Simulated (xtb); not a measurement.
# C2H5NOSn (SMILES C[O][SnH2][C]#N): a chain of runs

We compute a structure relaxation (singlet C2H5NOSn, GFN2-xTB), then a structure relaxation (singlet C2H5NOSn, GFN2-xTB), then a reaction path (singlet C2H5NOSn, GFN2-xTB) of C2H5NOSn. 

The results are computed with xtb 6.7.1.

### Step 1. The structure to begin with

C2H5NOSn: 10 atoms, total charge 0, spin state singlet. SMILES: `C[O][SnH2][C]#N`. Geometry: a GFN2-xTB relaxation, a rough one for these elements and not checked as a minimum. This is one conformer, not always the lowest. The run starts from this shape.

Bond lengths: C1–O2 1.402 Å, O2–Sn3 1.960 Å, Sn3–C4 2.119 Å, C4–N5 1.143 Å, C1–H6 1.092 Å, C1–H7 1.090 Å, C1–H8 1.092 Å, Sn3–H9 1.695 Å, Sn3–H10 1.662 Å. Some angles: C1–O2–Sn3 129.0°, O2–Sn3–C4 108.8°, Sn3–C4–N5 179.1°, O2–C1–H6 112.0°, O2–C1–H7 106.3°, O2–C1–H8 112.3°, O2–Sn3–H9 112.9°, O2–Sn3–H10 98.8°, C4–Sn3–H9 106.3°, C4–Sn3–H10 111.6°.

### Step 2. A structure relaxation at GFN2-xTB (run 1)

.CHRG reads:

```
0
```

.UHF reads:

```
0
```

geom.xyz reads:

```xyz
10
start
C     -0.08383    -1.63672     0.67057
O      0.82770    -0.74232     0.09200
Sn     0.66569     1.19538    -0.15656
C     -1.02475     1.58953    -1.37140
N     -1.94599     1.78926    -2.01713
H     -0.23178    -1.43792     1.73390
H      0.34921    -2.63075     0.55616
H     -1.05513    -1.61952     0.17114
H      0.41240     2.02818     1.29784
H      2.08647     1.46490    -0.97652
```

Run with:

```
$ xtb geom.xyz --opt tight --gfn 2 | tee out.txt
```

What it wrote:

```text
* xtb version 6.7.1
[...]
          :  # basis functions                  31          :
[...]
          :  # electrons                        28          :
[...]
          :  Hamiltonian                  GFN2-xTB          :
[...]
          :  net charge                          0          :
          :  unpaired electrons                  0          :
[...]
   *** convergence criteria satisfied after 14 iterations ***
[...]
   *** GEOMETRY OPTIMIZATION CONVERGED AFTER 1 ITERATIONS ***
[...]
   *** convergence criteria satisfied after 3 iterations ***
[...]
         ::                     SUMMARY                     ::
         :::::::::::::::::::::::::::::::::::::::::::::::::::::
         :: total energy             -15.824389541605 Eh    ::
         :: gradient norm              0.000540825860 Eh/a0 ::
         :: HOMO-LUMO gap              4.537935481260 eV    ::
         ::.................................................::
         :: SCC energy               -16.000649131379 Eh    ::
         :: -> isotropic ES            0.029992022528 Eh    ::
         :: -> anisotropic ES          0.000424645633 Eh    ::
         :: -> anisotropic XC          0.015889984245 Eh    ::
         :: -> dispersion             -0.005533578924 Eh    ::
         :: repulsion energy           0.176259589774 Eh    ::
         :: add. restraining           0.000000000000 Eh    ::
         :: total charge              -0.000000000000 e     ::
         :::::::::::::::::::::::::::::::::::::::::::::::::::::
[...]
          | TOTAL ENERGY              -15.824389541605 Eh   |
          | GRADIENT NORM               0.000540825860 Eh/α |
          | HOMO-LUMO GAP               4.537935481260 eV   |
           -------------------------------------------------
[...]
```

Standard error:

```text
normal termination of xtb
```

It also wrote xtbopt.xyz:

```text
10
 energy: -15.824389541605 gnorm: 0.000540825860 xtb: 6.7.1
C           -0.08383000000000       -1.63672000000000        0.67057000000000
O            0.82770000000000       -0.74232000000000        0.09200000000000
Sn           0.66569000000000        1.19538000000000       -0.15656000000000
C           -1.02475000000000        1.58953000000000       -1.37140000000000
N           -1.94599000000000        1.78926000000000       -2.01713000000000
H           -0.23178000000000       -1.43792000000000        1.73390000000000
H            0.34921000000000       -2.63075000000000        0.55616000000000
H           -1.05513000000000       -1.61952000000000        0.17114000000000
H            0.41240000000000        2.02818000000000        1.29784000000000
H            2.08647000000000        1.46490000000000       -0.97652000000000
```

Run time: 0.025 s. Hardware: 1 thread of AMD EPYC 9R45 (Zen 5), shared host.

### Step 3. Rotamer: a geometry optimisation at GFN2-xTB (run 2)

input.xyz reads:

```xyz
10

C     -0.083830    -1.636720     0.670570
O      0.827700    -0.742320     0.092000
Sn     0.665690     1.195380    -0.156560
C     -1.024750     1.589530    -1.371400
N     -1.945990     1.789260    -2.017130
H      0.250580    -2.672560     0.585250
H     -1.016630    -1.522270     0.117860
H     -0.272130    -1.413560     1.723130
H      0.412400     2.028180     1.297840
H      2.086470     1.464900    -0.976520
```

Run with:

```
$ xtb --opt tight --gfn 2 --parallel 1 -- input.xyz > out.txt
```

What it wrote:

```text
* xtb version 6.7.1
[...]
          :  # basis functions                  31          :
[...]
          :  # electrons                        28          :
[...]
          :  Hamiltonian                  GFN2-xTB          :
[...]
          :  net charge                          0          :
          :  unpaired electrons                  0          :
[...]
   *** convergence criteria satisfied after 14 iterations ***
[...]
   *** GEOMETRY OPTIMIZATION CONVERGED AFTER 8 ITERATIONS ***
[...]
   *** convergence criteria satisfied after 3 iterations ***
[...]
         ::                     SUMMARY                     ::
         :::::::::::::::::::::::::::::::::::::::::::::::::::::
         :: total energy             -15.824392302132 Eh    ::
         :: gradient norm              0.000218115167 Eh/a0 ::
         :: HOMO-LUMO gap              4.533816715772 eV    ::
         ::.................................................::
         :: SCC energy               -16.000584002395 Eh    ::
         :: -> isotropic ES            0.030026125904 Eh    ::
         :: -> anisotropic ES          0.000416269273 Eh    ::
         :: -> anisotropic XC          0.015890226268 Eh    ::
         :: -> dispersion             -0.005544405831 Eh    ::
         :: repulsion energy           0.176191700263 Eh    ::
         :: add. restraining           0.000000000000 Eh    ::
         :: total charge               0.000000000000 e     ::
         :::::::::::::::::::::::::::::::::::::::::::::::::::::
[...]
          | TOTAL ENERGY              -15.824392302132 Eh   |
          | GRADIENT NORM               0.000218115167 Eh/α |
          | HOMO-LUMO GAP               4.533816715772 eV   |
           -------------------------------------------------
[...]
```

Standard error:

```text
normal termination of xtb
```

Wall time 0.037 s (1 thread of AMD EPYC 9R45 (Zen 5), shared host).

Step by step:

| step | energy from the first frame kept (eV) |
| --- | --- |
| 0 | 0.0000 |
| 1 | -0.0501 |
| 2 | -0.0534 |
| 3 | -0.0534 |
| 4 | -0.0536 |
| 5 | -0.0538 |
| 6 | -0.0538 |
| 7 | -0.0539 |

After the run. Bond lengths: C1–O2 1.402 Å, O2–Sn3 1.961 Å, Sn3–C4 2.118 Å, C4–N5 1.143 Å, C1–H6 1.090 Å, C1–H7 1.092 Å, C1–H8 1.092 Å, Sn3–H9 1.694 Å, Sn3–H10 1.663 Å. Some angles: C1–O2–Sn3 128.7°, O2–Sn3–C4 108.6°, Sn3–C4–N5 178.8°, O2–C1–H6 106.3°, O2–C1–H7 112.2°, O2–C1–H8 112.0°, O2–Sn3–H9 112.9°, O2–Sn3–H10 98.8°, C4–Sn3–H9 106.4°, C4–Sn3–H10 111.9°.

### Step 4. A reaction path at GFN2-xTB (path alp 0.7, path anopt 10, path kpull -0.005, path kpush 0.003) (run 3)

b.xyz reads:

```xyz
10

C     -0.112384    -1.622574     0.662756
O      0.819938    -0.739690     0.099910
Sn     0.671617     1.198990    -0.155918
C     -1.018306     1.593605    -1.370622
N     -1.940211     1.787803    -2.017245
H      0.314809    -2.620890     0.565123
H     -1.071114    -1.598941     0.139829
H     -0.284289    -1.415345     1.721106
H      0.423579     2.038677     1.294067
H      2.095872     1.458186    -0.973967
```

xtb.inp reads:

```
$path
   nrun=1
   npoint=25
   anopt=10
   kpush=0.003
   kpull=-0.005
   ppull=0.05
   alp=0.7
$end
```

input.xyz reads:

```xyz
10
C2H5NOSn
C     -0.08383000    -1.63672000     0.67057000
O      0.82770000    -0.74232000     0.09200000
Sn     0.66569000     1.19538000    -0.15656000
C     -1.02475000     1.58953000    -1.37140000
N     -1.94599000     1.78926000    -2.01713000
H     -0.23178000    -1.43792000     1.73390000
H      0.34921000    -2.63075000     0.55616000
H     -1.05513000    -1.61952000     0.17114000
H      0.41240000     2.02818000     1.29784000
H      2.08647000     1.46490000    -0.97652000
```

Run with:

```
$ xtb input.xyz --gfn 2 --path b.xyz -I xtb.inp -P 1 > out.txt
```

What it wrote:

```text
* xtb version 6.7.1
[...]
          :  # basis functions                  31          :
[...]
          :  # electrons                        28          :
[...]
          :  Hamiltonian                  GFN2-xTB          :
[...]
          :  net charge                          0          :
          :  unpaired electrons                  0          :
[...]
   *** convergence criteria satisfied after 14 iterations ***
[...]
         ::                     SUMMARY                     ::
         :::::::::::::::::::::::::::::::::::::::::::::::::::::
         :: total energy             -15.824389541564 Eh    ::
         :: gradient norm              0.000541432919 Eh/a0 ::
         :: HOMO-LUMO gap              4.537950453651 eV    ::
         ::.................................................::
         :: SCC energy               -16.000649131338 Eh    ::
         :: -> isotropic ES            0.029993648450 Eh    ::
         :: -> anisotropic ES          0.000424623944 Eh    ::
         :: -> anisotropic XC          0.015889941564 Eh    ::
         :: -> dispersion             -0.005533577315 Eh    ::
         :: repulsion energy           0.176259589774 Eh    ::
         :: add. restraining           0.000000000000 Eh    ::
         :: total charge               0.000000000000 e     ::
         :::::::::::::::::::::::::::::::::::::::::::::::::::::
[...]
        14        2.0000           -0.4248161             -11.5598 (HOMO)
        15                         -0.2580495              -7.0219 (LUMO)
[...]
          | TOTAL ENERGY              -15.824389541564 Eh   |
          | GRADIENT NORM               0.000541432919 Eh/α |
          | HOMO-LUMO GAP               4.537950453651 eV   |
           -------------------------------------------------
[...]
```

Standard error:

```text
normal termination of xtb
```

It took 0.69 s on 1 thread of AMD EPYC 9R45 (Zen 5), shared host.

### Step 5. Results

```
                                       quantity          value
       run 1, GFN2-xTB: total energy at the end   -15.82439 Eh
                 run 1, GFN2-xTB: dipole moment         2.69 D
                   run 1, GFN2-xTB: HOMO energy      -11.56 eV
                   run 1, GFN2-xTB: LUMO energy       -7.02 eV
                 run 1, GFN2-xTB: HOMO–LUMO gap        4.54 eV
             run 1, GFN2-xTB: dispersion energy  -14.53 kJ/mol
run 1, GFN2-xTB: mean polarisability (D4 model)     73.6 bohr³
               rotamer: total energy at the end   -15.82439 Eh
                         rotamer: dipole moment         2.66 D
                           rotamer: HOMO energy      -11.56 eV
                           rotamer: LUMO energy       -7.03 eV
                         rotamer: HOMO–LUMO gap        4.53 eV
                     rotamer: dispersion energy  -14.56 kJ/mol
        rotamer: mean polarisability (D4 model)     73.6 bohr³
```

In words: Mulliken charges (run 1, GFN2-xTB) run from -0.38 on O2 to +0.23 on Sn3. The optimisation (rotamer) took 8 steps and changed the energy by -0.054 eV. Mulliken charges (rotamer) run from -0.38 on O2 to +0.23 on Sn3.
